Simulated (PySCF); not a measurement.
# IF: spin, charge, geometry and surroundings, part 2 of 4

PySCF 2.14.0; each run moves one setting of the base script, with the edits that it forces. The steps go on from the part before.

### 4 Triplet (UHF)

Edit 2 changes spin (2S): 0 → 2; SCF type: RHF → UHF.

Input file input.py:

```python
from pyscf import gto, scf
from pyscf.geomopt.geometric_solver import optimize

mol = gto.M(
    atom='I 0 0 0; F 0 0 1.925',
    basis='def2-svpd',
    ecp={'I': 'def2-svpd'},
    charge=0,
    spin=2,
    verbose=4,
)
mf = scf.UHF(mol)
mf.kernel()
mol_eq = optimize(mf, maxsteps=30)
print('optimised geometry (angstrom)')
print(mol_eq.tostring('raw'))
print('orbital energies (hartree):', [e[max(0, n-3):n+3].round(4) for e, n in zip(mf.mo_energy, mol.nelec)])
```

Run with:

```
$ OMP_NUM_THREADS=1 python input.py
```

What it wrote:

```text
[... 6 set-up lines left out, the same as in an earlier log ...]
[INPUT] spin (= nelec alpha-beta = 2S) = 2
[... 27 set-up lines left out, the same as in an earlier log ...]
number electrons alpha = 18  beta = 16
[... 1 set-up line left out, the same as in an earlier log ...]
init E= -363.61800664554
[... the frontier-level lines of each cycle are left out ...]

cycle= 1 E= -394.877489404329  delta_E= -31.3  |g|= 1.61  |ddm|= 5.53
cycle= 2 E= -395.593196920183  delta_E= -0.716  |g|= 0.934  |ddm|= 3.53
cycle= 3 E= -395.86769062559  delta_E= -0.274  |g|= 0.173  |ddm|= 0.85
cycle= 4 E= -395.886225173848  delta_E= -0.0185  |g|= 0.0968  |ddm|= 0.19
cycle= 5 E= -395.893152968624  delta_E= -0.00693  |g|= 0.0461  |ddm|= 0.093
cycle= 6 E= -395.899082103874  delta_E= -0.00593  |g|= 0.0253  |ddm|= 0.124
cycle= 7 E= -395.901466456563  delta_E= -0.00238  |g|= 0.00713  |ddm|= 0.0997
cycle= 8 E= -395.901578430291  delta_E= -0.000112  |g|= 0.0025  |ddm|= 0.0239
cycle= 9 E= -395.90158695985  delta_E= -8.53e-06  |g|= 0.0013  |ddm|= 0.0069
cycle= 10 E= -395.901591505934  delta_E= -4.55e-06  |g|= 0.00079  |ddm|= 0.00534
cycle= 11 E= -395.901592166898  delta_E= -6.61e-07  |g|= 0.00036  |ddm|= 0.00215
cycle= 12 E= -395.901592389745  delta_E= -2.23e-07  |g|= 9.69e-05  |ddm|= 0.00143
cycle= 13 E= -395.901592399933  delta_E= -1.02e-08  |g|= 1.21e-05  |ddm|= 0.000215
cycle= 14 E= -395.901592400086  delta_E= -1.53e-10  |g|= 3.96e-06  |ddm|= 1.96e-05
Extra cycle  E= -395.9015924001  delta_E= -1.41e-11  |g|= 1.8e-06  |ddm|= 4.93e-06
converged SCF energy = -395.9015924001  <S^2> = 2.0174561  2S+1 = 3.0116149
Create scanner for <class 'pyscf.grad.uhf.Gradients'>
Create scanner for <class 'pyscf.scf.uhf.UHF'>
input.py

Current date and time:

#|     Arguments passed to driver run_optimizer():      |#
logIni                    <dir>
maxiter                   30
----------------------------------------------------------
Custom engine selected.
Bonds will be generated from interatomic distances less than 1.20 times sum of covalent radii
6 internal coordinates being used (instead of 6 Cartesians)
Internal coordinate system (atoms numbered from 1):
Distance 1-2
Translation-X 1-2
Translation-Y 1-2
Translation-Z 1-2
Rotation-A 1-2
Rotation-B 1-2
Rotation-C 1-2
> ===== Optimization Info: ====
> Job type: Energy minimization
> Maximum number of optimization cycles: 30
> Initial / maximum trust radius (Angstrom): 0.100 / 0.300
> Convergence Criteria:
> Will converge when all 5 criteria are reached:
>  |Delta-E| < 1.00e-06
>  RMS-Grad  < 3.00e-04
>  Max-Grad  < 4.50e-04
>  RMS-Disp  < 1.20e-03
>  Max-Disp  < 1.80e-03
> === End Optimization Info ===

Geometry optimization cycle 1
Cartesian coordinates (Angstrom)
 Atom        New coordinates             dX        dY        dZ
   I   0.000000   0.000000   0.000000    0.000000  0.000000  0.000000
   F   0.000000   0.000000   1.925000    0.000000  0.000000  0.000000

WARN: Mole.unit (angstrom) is changed to Bohr

New geometry
   1 I      0.000000000000   0.000000000000   0.000000000000 AA    0.000000000000   0.000000000000   0.000000000000 Bohr
   2 F      0.000000000000   0.000000000000   1.925000000000 AA    0.000000000000   0.000000000000   3.637722789788 Bohr

******** <class 'pyscf.scf.hf.UHF_Scanner'> ********
method = UHF_Scanner
initial guess = minao
damping factor = 0
level_shift factor = 0
DIIS = <class 'pyscf.scf.diis.CDIIS'>
diis_start_cycle = 1
diis_space = 8
diis_damp = 0
SCF conv_tol = 1e-09
SCF conv_tol_grad = None
SCF max_cycles = 50
direct_scf = True
direct_scf_tol = 1e-13
number electrons alpha = 18  beta = 16
Set gradient conv threshold to 3.16228e-05
init E= -395.9015924001
cycle= 1 E= -395.901592400103  delta_E= -3.07e-12  |g|= 9.54e-07  |ddm|= 2.22e-06
Extra cycle  E= -395.901592400104  delta_E= -1.25e-12  |g|= 5.2e-07  |ddm|= 1.1e-06
converged SCF energy = -395.901592400104  <S^2> = 2.0174561  2S+1 = 3.0116149

******** <class 'pyscf.grad.rhf.Gradients_Scanner'> for <class 'pyscf.scf.hf.UHF_Scanner'> ********
unit = Eh/Bohr
--------------- UHF_Scanner gradients ---------------
         x                y                z
0 I    -0.0000000000     0.0000000000     0.0871297925
1 F     0.0000000000    -0.0000000000    -0.0871297925
----------------------------------------------
cycle 1: E = -395.9015924  dE = -395.902  norm(grad) = 0.12322
Step    0 : Gradient = 8.713e-02/8.713e-02 (rms/max) Energy = -395.9015924001
Hessian Eigenvalues: 5.00000e-02 5.00000e-02 5.00000e-02 ... 5.00000e-02 5.00000e-02 1.83093e-01

Geometry optimization cycle 2
Cartesian coordinates (Angstrom)
 Atom        New coordinates             dX        dY        dZ
   I   0.000000  -0.000000  -0.100000    0.000000 -0.000000 -0.100000
   F  -0.000000   0.000000   2.025000   -0.000000  0.000000  0.100000
New geometry
   1 I      0.000000000000  -0.000000000000  -0.100000000003 AA    0.000000000000  -0.000000000000  -0.188972612463 Bohr
   2 F     -0.000000000000   0.000000000000   2.025000000003 AA   -0.000000000000   0.000000000000   3.826695402250 Bohr

******** <class 'pyscf.scf.hf.UHF_Scanner'> ********
method = UHF_Scanner
initial guess = minao
damping factor = 0
level_shift factor = 0
DIIS = <class 'pyscf.scf.diis.CDIIS'>
diis_start_cycle = 1
diis_space = 8
diis_damp = 0
SCF conv_tol = 1e-09
SCF conv_tol_grad = None
SCF max_cycles = 50
direct_scf = True
direct_scf_tol = 1e-13
number electrons alpha = 18  beta = 16
Set gradient conv threshold to 3.16228e-05
init E= -395.972098447925
cycle= 1 E= -395.916396359741  delta_E= 0.0557  |g|= 0.0488  |ddm|= 0.293
cycle= 2 E= -395.917784495632  delta_E= -0.00139  |g|= 0.0252  |ddm|= 0.0829
cycle= 3 E= -395.918231902546  delta_E= -0.000447  |g|= 0.0141  |ddm|= 0.0257
cycle= 4 E= -395.918546057855  delta_E= -0.000314  |g|= 0.00878  |ddm|= 0.0233
cycle= 5 E= -395.918832312545  delta_E= -0.000286  |g|= 0.00662  |ddm|= 0.0283
cycle= 6 E= -395.919076557711  delta_E= -0.000244  |g|= 0.00296  |ddm|= 0.0424
cycle= 7 E= -395.919121594797  delta_E= -4.5e-05  |g|= 0.000711  |ddm|= 0.0231
cycle= 8 E= -395.919123303959  delta_E= -1.71e-06  |g|= 0.000213  |ddm|= 0.00411
cycle= 9 E= -395.919123394674  delta_E= -9.07e-08  |g|= 8.54e-05  |ddm|= 0.000833
cycle= 10 E= -395.919123407196  delta_E= -1.25e-08  |g|= 3.04e-05  |ddm|= 0.000192
cycle= 11 E= -395.919123409093  delta_E= -1.9e-09  |g|= 6.95e-06  |ddm|= 9.71e-05
cycle= 12 E= -395.919123409168  delta_E= -7.5e-11  |g|= 1.61e-06  |ddm|= 2.14e-05
Extra cycle  E= -395.919123409171  delta_E= -2.61e-12  |g|= 8.7e-07  |ddm|= 2.67e-06
converged SCF energy = -395.919123409171  <S^2> = 2.02455  2S+1 = 3.0163223

******** <class 'pyscf.grad.rhf.Gradients_Scanner'> for <class 'pyscf.scf.hf.UHF_Scanner'> ********
unit = Eh/Bohr
--------------- UHF_Scanner gradients ---------------
         x                y                z
0 I     0.0000000000     0.0000000000     0.0181226500
1 F    -0.0000000000    -0.0000000000    -0.0181226500
----------------------------------------------
cycle 2: E = -395.919123409  dE = -0.017531  norm(grad) = 0.0256293
Step    1 : Displace = 1.000e-01/1.000e-01 (rms/max) Trust = 1.000e-01 (=) Grad = 1.812e-02/1.812e-02 (rms/max) E (change) = -395.9191234092 (-1.753e-02) Quality = 0.883
Hessian Eigenvalues: 5.00000e-02 5.00000e-02 5.00000e-02 ... 5.00000e-02 5.00000e-02 1.82585e-01

Geometry optimization cycle 3
Cartesian coordinates (Angstrom)
 Atom        New coordinates             dX        dY        dZ
   I  -0.000000  -0.000000  -0.126262   -0.000000 -0.000000 -0.026262
   F   0.000000   0.000000   2.051262    0.000000  0.000000  0.026262
New geometry
   1 I     -0.000000000000  -0.000000000000  -0.126261991649 AA   -0.000000000000  -0.000000000000  -0.238600584159 Bohr
   2 F      0.000000000000   0.000000000000   2.051261991649 AA    0.000000000000   0.000000000000   3.876323373947 Bohr

******** <class 'pyscf.scf.hf.UHF_Scanner'> ********
method = UHF_Scanner
initial guess = minao
damping factor = 0
level_shift factor = 0
DIIS = <class 'pyscf.scf.diis.CDIIS'>
diis_start_cycle = 1
diis_space = 8
diis_damp = 0
SCF conv_tol = 1e-09
SCF conv_tol_grad = None
SCF max_cycles = 50
direct_scf = True
direct_scf_tol = 1e-13
number electrons alpha = 18  beta = 16
Set gradient conv threshold to 3.16228e-05
init E= -395.924731057271
cycle= 1 E= -395.920256323926  delta_E= 0.00447  |g|= 0.0111  |ddm|= 0.0593
cycle= 2 E= -395.920361778446  delta_E= -0.000105  |g|= 0.00592  |ddm|= 0.0159
cycle= 3 E= -395.920411389947  delta_E= -4.96e-05  |g|= 0.005  |ddm|= 0.00816
cycle= 4 E= -395.920469181163  delta_E= -5.78e-05  |g|= 0.00348  |ddm|= 0.0107
cycle= 5 E= -395.920536566633  delta_E= -6.74e-05  |g|= 0.00242  |ddm|= 0.0177
cycle= 6 E= -395.92057517808  delta_E= -3.86e-05  |g|= 0.000763  |ddm|= 0.0213
cycle= 7 E= -395.920577985999  delta_E= -2.81e-06  |g|= 0.000166  |ddm|= 0.00649
cycle= 8 E= -395.92057805225  delta_E= -6.63e-08  |g|= 5.76e-05  |ddm|= 0.000704
cycle= 9 E= -395.920578057774  delta_E= -5.52e-09  |g|= 1.96e-05  |ddm|= 0.000169
cycle= 10 E= -395.920578058364  delta_E= -5.9e-10  |g|= 6.2e-06  |ddm|= 4.2e-05
Extra cycle  E= -395.920578058413  delta_E= -4.93e-11  |g|= 3.44e-06  |ddm|= 1.06e-05
converged SCF energy = -395.920578058413  <S^2> = 2.0269179  2S+1 = 3.0178919

******** <class 'pyscf.grad.rhf.Gradients_Scanner'> for <class 'pyscf.scf.hf.UHF_Scanner'> ********
unit = Eh/Bohr
--------------- UHF_Scanner gradients ---------------
         x                y                z
0 I     0.0000000000     0.0000000000     0.0120189206
1 F    -0.0000000000    -0.0000000000    -0.0120189206
----------------------------------------------
cycle 3: E = -395.920578058  dE = -0.00145465  norm(grad) = 0.0169973
Step    2 : Displace = 2.626e-02/2.626e-02 (rms/max) Trust = 1.414e-01 (+) Grad = 1.202e-02/1.202e-02 (rms/max) E (change) = -395.9205780584 (-1.455e-03) Quality = 1.617
Hessian Eigenvalues: 5.00000e-02 5.00000e-02 5.00000e-02 ... 5.00000e-02 5.00000e-02 6.14949e-02

Geometry optimization cycle 4
Cartesian coordinates (Angstrom)
 Atom        New coordinates             dX        dY        dZ
   I  -0.000000  -0.000000  -0.177975   -0.000000 -0.000000 -0.051713
   F   0.000000   0.000000   2.102975    0.000000  0.000000  0.051713
New geometry
   1 I     -0.000000000000  -0.000000000000  -0.177974768314 AA   -0.000000000000  -0.000000000000  -0.336323569196 Bohr
   2 F      0.000000000000   0.000000000000   2.102974768316 AA    0.000000000000   0.000000000000   3.974046358987 Bohr

******** <class 'pyscf.scf.hf.UHF_Scanner'> ********
method = UHF_Scanner
initial guess = minao
damping factor = 0
level_shift factor = 0
DIIS = <class 'pyscf.scf.diis.CDIIS'>
diis_start_cycle = 1
diis_space = 8
diis_damp = 0
SCF conv_tol = 1e-09
SCF conv_tol_grad = None
SCF max_cycles = 50
direct_scf = True
direct_scf_tol = 1e-13
number electrons alpha = 18  beta = 16
Set gradient conv threshold to 3.16228e-05
init E= -395.93236189309
cycle= 1 E= -395.92100994295  delta_E= 0.0114  |g|= 0.0222  |ddm|= 0.101
cycle= 2 E= -395.921468007182  delta_E= -0.000458  |g|= 0.012  |ddm|= 0.0291
cycle= 3 E= -395.921720069792  delta_E= -0.000252  |g|= 0.0112  |ddm|= 0.0183
cycle= 4 E= -395.922052511116  delta_E= -0.000332  |g|= 0.00834  |ddm|= 0.0264
cycle= 5 E= -395.922528054088  delta_E= -0.000476  |g|= 0.00534  |ddm|= 0.0537
cycle= 6 E= -395.922735467584  delta_E= -0.000207  |g|= 0.00113  |ddm|= 0.0561
cycle= 7 E= -395.92274006293  delta_E= -4.6e-06  |g|= 0.000485  |ddm|= 0.00555
cycle= 8 E= -395.922741034143  delta_E= -9.71e-07  |g|= 0.000115  |ddm|= 0.0046
cycle= 9 E= -395.922741061967  delta_E= -2.78e-08  |g|= 3.76e-05  |ddm|= 0.000657
cycle= 10 E= -395.922741064532  delta_E= -2.56e-09  |g|= 9.74e-06  |ddm|= 0.000173
cycle= 11 E= -395.922741064644  delta_E= -1.12e-10  |g|= 
[...]
Extra cycle  E= -395.940403351339  delta_E= -4.66e-12  |g|= 1.03e-06  |ddm|= 3.81e-06
converged SCF energy = -395.940403351339  <S^2> = 2.0104119  2S+1 = 3.0069332

******** <class 'pyscf.grad.rhf.Gradients_Scanner'> for <class 'pyscf.scf.hf.UHF_Scanner'> ********
unit = Eh/Bohr
--------------- UHF_Scanner gradients ---------------
         x                y                z
0 I     0.0000000000    -0.0000000000     0.0000538519
1 F    -0.0000000000     0.0000000000    -0.0000538519
----------------------------------------------
cycle 13: E = -395.940403351  dE = -1.82097e-05  norm(grad) = 7.61581e-05
Step   12 : Displace = 5.115e-02/5.115e-02 (rms/max) Trust = 3.000e-01 (=) Grad = 5.385e-05/5.385e-05 (rms/max) E (change) = -395.9404033513 (-1.821e-05) Quality = 1.339
Hessian Eigenvalues: 4.49013e-04 5.00000e-02 5.00000e-02 ... 5.00000e-02 5.00000e-02 5.00000e-02

Geometry optimization cycle 14
Cartesian coordinates (Angstrom)
 Atom        New coordinates             dX        dY        dZ
   I  -0.000000  -0.000000  -1.046564   -0.000000 -0.000000 -0.031733
   F   0.000000   0.000000   2.971564    0.000000  0.000000  0.031733
New geometry
   1 I     -0.000000000000  -0.000000000000  -1.046563621943 AA   -0.000000000000  -0.000000000000  -1.977718617406 Bohr
   2 F      0.000000000000   0.000000000000   2.971563621940 AA    0.000000000000   0.000000000000   5.615441407187 Bohr

******** <class 'pyscf.scf.hf.UHF_Scanner'> ********
method = UHF_Scanner
initial guess = minao
damping factor = 0
level_shift factor = 0
DIIS = <class 'pyscf.scf.diis.CDIIS'>
diis_start_cycle = 1
diis_space = 8
diis_damp = 0
SCF conv_tol = 1e-09
SCF conv_tol_grad = None
SCF max_cycles = 50
direct_scf = True
direct_scf_tol = 1e-13
number electrons alpha = 18  beta = 16
Set gradient conv threshold to 3.16228e-05
init E= -395.940529221769
cycle= 1 E= -395.940407285637  delta_E= 0.000122  |g|= 0.000292  |ddm|= 0.00414
cycle= 2 E= -395.94040743425  delta_E= -1.49e-07  |g|= 8.96e-05  |ddm|= 0.000694
cycle= 3 E= -395.940407451952  delta_E= -1.77e-08  |g|= 3.11e-05  |ddm|= 0.000223
cycle= 4 E= -395.940407453466  delta_E= -1.51e-09  |g|= 1.26e-05  |ddm|= 5.94e-05
cycle= 5 E= -395.94040745376  delta_E= -2.94e-10  |g|= 3.61e-06  |ddm|= 3.78e-05
Extra cycle  E= -395.940407453777  delta_E= -1.64e-11  |g|= 1.84e-06  |ddm|= 6.93e-06
converged SCF energy = -395.940407453777  <S^2> = 2.0103925  2S+1 = 3.0069204

******** <class 'pyscf.grad.rhf.Gradients_Scanner'> for <class 'pyscf.scf.hf.UHF_Scanner'> ********
unit = Eh/Bohr
--------------- UHF_Scanner gradients ---------------
         x                y                z
0 I     0.0000000000    -0.0000000000     0.0000163554
1 F    -0.0000000000     0.0000000000    -0.0000163554
----------------------------------------------
cycle 14: E = -395.940407454  dE = -4.10244e-06  norm(grad) = 2.313e-05
Step   13 : Displace = 3.173e-02/3.173e-02 (rms/max) Trust = 3.000e-01 (=) Grad = 1.636e-05/1.636e-05 (rms/max) E (change) = -395.9404074538 (-4.102e-06) Quality = 1.270
Hessian Eigenvalues: 3.12643e-04 5.00000e-02 5.00000e-02 ... 5.00000e-02 5.00000e-02 5.00000e-02

Geometry optimization cycle 15
Cartesian coordinates (Angstrom)
 Atom        New coordinates             dX        dY        dZ
   I  -0.000000  -0.000000  -1.060405   -0.000000 -0.000000 -0.013841
   F   0.000000   0.000000   2.985405    0.000000  0.000000  0.013841
New geometry
   1 I     -0.000000000000  -0.000000000000  -1.060405116995 AA   -0.000000000000  -0.000000000000  -2.003875252207 Bohr
   2 F      0.000000000000   0.000000000000   2.985405116991 AA    0.000000000000   0.000000000000   5.641598041988 Bohr

******** <class 'pyscf.scf.hf.UHF_Scanner'> ********
method = UHF_Scanner
initial guess = minao
damping factor = 0
level_shift factor = 0
DIIS = <class 'pyscf.scf.diis.CDIIS'>
diis_start_cycle = 1
diis_space = 8
diis_damp = 0
SCF conv_tol = 1e-09
SCF conv_tol_grad = None
SCF max_cycles = 50
direct_scf = True
direct_scf_tol = 1e-13
number electrons alpha = 18  beta = 16
Set gradient conv threshold to 3.16228e-05
init E= -395.940446065099
cycle= 1 E= -395.940407929177  delta_E= 3.81e-05  |g|= 0.000118  |ddm|= 0.0017
cycle= 2 E= -395.940407953279  delta_E= -2.41e-08  |g|= 3.58e-05  |ddm|= 0.000281
cycle= 3 E= -395.940407956097  delta_E= -2.82e-09  |g|= 1.24e-05  |ddm|= 8.96e-05
cycle= 4 E= -395.940407956331  delta_E= -2.34e-10  |g|= 5.05e-06  |ddm|= 2.31e-05
Extra cycle  E= -395.940407956366  delta_E= -3.54e-11  |g|= 2.66e-06  |ddm|= 9.36e-06
converged SCF energy = -395.940407956366  <S^2> = 2.0103851  2S+1 = 3.0069154

******** <class 'pyscf.grad.rhf.Gradients_Scanner'> for <class 'pyscf.scf.hf.UHF_Scanner'> ********
unit = Eh/Bohr
--------------- UHF_Scanner gradients ---------------
         x                y                z
0 I    -0.0000000000     0.0000000000     0.0000031326
1 F     0.0000000000    -0.0000000000    -0.0000031326
----------------------------------------------
cycle 15: E = -395.940407956  dE = -5.0259e-07  norm(grad) = 4.4301e-06
Step   14 : Displace = 1.384e-02/1.384e-02 (rms/max) Trust = 3.000e-01 (=) Grad = 3.133e-06/3.133e-06 (rms/max) E (change) = -395.9404079564 (-5.026e-07) Quality = 1.175
Hessian Eigenvalues: 2.52762e-04 5.00000e-02 5.00000e-02 ... 5.00000e-02 5.00000e-02 5.00000e-02

Geometry optimization cycle 16
Cartesian coordinates (Angstrom)
 Atom        New coordinates             dX        dY        dZ
   I  -0.000000  -0.000000  -1.063684    0.000000 -0.000000 -0.003279
   F   0.000000   0.000000   2.988684   -0.000000  0.000000  0.003279
New geometry
   1 I     -0.000000000000  -0.000000000000  -1.063684239097 AA   -0.000000000000  -0.000000000000  -2.010071894910 Bohr
   2 F      0.000000000000   0.000000000000   2.988684239093 AA    0.000000000000   0.000000000000   5.647794684690 Bohr

******** <class 'pyscf.scf.hf.UHF_Scanner'> ********
method = UHF_Scanner
initial guess = minao
damping factor = 0
level_shift factor = 0
DIIS = <class 'pyscf.scf.diis.CDIIS'>
diis_start_cycle = 1
diis_space = 8
diis_damp = 0
SCF conv_tol = 1e-09
SCF conv_tol_grad = None
SCF max_cycles = 50
direct_scf = True
direct_scf_tol = 1e-13
number electrons alpha = 18  beta = 16
Set gradient conv threshold to 3.16228e-05
init E= -395.940415598044
cycle= 1 E= -395.940407975993  delta_E= 7.62e-06  |g|= 2.75e-05  |ddm|= 0.000394
cycle= 2 E= -395.940407977311  delta_E= -1.32e-09  |g|= 8.56e-06  |ddm|= 6.5e-05
cycle= 3 E= -395.940407977473  delta_E= -1.62e-10  |g|= 3.02e-06  |ddm|= 2.15e-05
Extra cycle  E= -395.940407977485  delta_E= -1.26e-11  |g|= 1.47e-06  |ddm|= 5.03e-06
converged SCF energy = -395.940407977485  <S^2> = 2.0103833  2S+1 = 3.0069142

******** <class 'pyscf.grad.rhf.Gradients_Scanner'> for <class 'pyscf.scf.hf.UHF_Scanner'> ********
unit = Eh/Bohr
--------------- UHF_Scanner gradients ---------------
         x                y                z
0 I     0.0000000000    -0.0000000000     0.0000002550
1 F    -0.0000000000     0.0000000000    -0.0000002550
----------------------------------------------
cycle 16: E = -395.940407977  dE = -2.1119e-08  norm(grad) = 3.60556e-07
Step   15 : Displace = 3.279e-03/3.279e-03 (rms/max) Trust = 3.000e-01 (=) Grad = 2.550e-07/2.550e-07 (rms/max) E (change) = -395.9404079775 (-2.112e-08) Quality = 1.088
Hessian Eigenvalues: 2.32191e-04 5.00000e-02 5.00000e-02 ... 5.00000e-02 5.00000e-02 5.00000e-02

Geometry optimization cycle 17
Cartesian coordinates (Angstrom)
 Atom        New coordinates             dX        dY        dZ
   I  -0.000000  -0.000000  -1.063975   -0.000000  0.000000 -0.000291
   F   0.000000   0.000000   2.988975    0.000000 -0.000000  0.000291
New geometry
   1 I     -0.000000000000  -0.000000000000  -1.063974764893 AA   -0.000000000000  -0.000000000000  -2.010620909096 Bohr
   2 F      0.000000000000   0.000000000000   2.988974764888 AA    0.000000000000   0.000000000000   5.648343698875 Bohr

******** <class 'pyscf.scf.hf.UHF_Scanner'> ********
method = UHF_Scanner
initial guess = minao
damping factor = 0
level_shift factor = 0
DIIS = <class 'pyscf.scf.diis.CDIIS'>
diis_start_cycle = 1
diis_space = 8
diis_damp = 0
SCF conv_tol = 1e-09
SCF conv_tol_grad = None
SCF max_cycles = 50
direct_scf = True
direct_scf_tol = 1e-13
number electrons alpha = 18  beta = 16
Set gradient conv threshold to 3.16228e-05
init E= -395.94040862428
cycle= 1 E= -395.940407977633  delta_E= 6.47e-07  |g|= 2.76e-06  |ddm|= 3.5e-05
cycle= 2 E= -395.940407977647  delta_E= -1.38e-11  |g|= 1.02e-06  |ddm|= 6.13e-06
Extra cycle  E= -395.940407977649  delta_E= -2.67e-12  |g|= 4.82e-07  |ddm|= 1.93e-06
converged SCF energy = -395.940407977649  <S^2> = 2.0103831  2S+1 = 3.0069141

******** <class 'pyscf.grad.rhf.Gradients_Scanner'> for <class 'pyscf.scf.hf.UHF_Scanner'> ********
unit = Eh/Bohr
--------------- UHF_Scanner gradients ---------------
         x                y                z
0 I     0.0000000000    -0.0000000000     0.0000000130
1 F    -0.0000000000     0.0000000000    -0.0000000130
----------------------------------------------
cycle 17: E = -395.940407978  dE = -1.63993e-10  norm(grad) = 1.83175e-08
Step   16 : Displace = 2.905e-04/2.905e-04 (rms/max) Trust = 3.000e-01 (=) Grad = 1.295e-08/1.295e-08 (rms/max) E (change) = -395.9404079776 (-1.640e-10) Quality = 1.172
Hessian Eigenvalues: 2.32191e-04 5.00000e-02 5.00000e-02 ... 5.00000e-02 5.00000e-02 5.00000e-02
Converged! =D

    #| If this code has benefited your research, please support us by citing: |#
    #| Wang, L.-P.; Song, C.C. (2016) "Geometry optimization made simple with |#
    #| translation and rotation coordinates", J. Chem, Phys. 144, 214108.     |#
    #|                                     |#
optimised geometry (angstrom)
I          -0.00000000       -0.00000000       -1.06397476
F           0.00000000        0.00000000        2.98897476
orbital energies (hartree): [array([-0.4853, -0.4309, -0.3417,  0.0731,  0.0736,  0.0819]), array([-0.5833, -0.5518, -0.3933, -0.0688,  0.0325,  0.0837])]
```

It took 24 s on 1 thread of Arm Neoverse V2, shared host.

This run: at the starting geometry E(SCF) = -395.901592 Eh (+1.7766 eV from the base), 14 cycles, ⟨S²⟩ = 2.017, optimised bond 4.053 Å in 17 steps (a long, weak bond or none); the optimisation lowers the energy by 1.056 eV.


The steps of the relaxation:

| step | energy from step 1 (hartree) |
| --- | --- |
| 1 | 0.000000 |
| 2 | -0.017531 |
| 3 | -0.018986 |
| 4 | -0.021149 |
| 5 | -0.022750 |
| 6 | -0.025464 |
| 7 | -0.028721 |
| 8 | -0.037370 |
| 9 | -0.038072 |
| 10 | -0.038569 |
| 11 | -0.038730 |
| 12 | -0.038793 |
| 13 | -0.038811 |
| 14 | -0.038815 |
| 15 | -0.038816 |
| 16 | -0.038816 |
| 17 | -0.038816 |

The bond:

| bond | before (Å) | after (Å) | change (Å) |
| --- | --- | --- | --- |
| I1–F2 | 1.925 | 4.053 | +2.128 |

(Continued in part 3 of 4.)
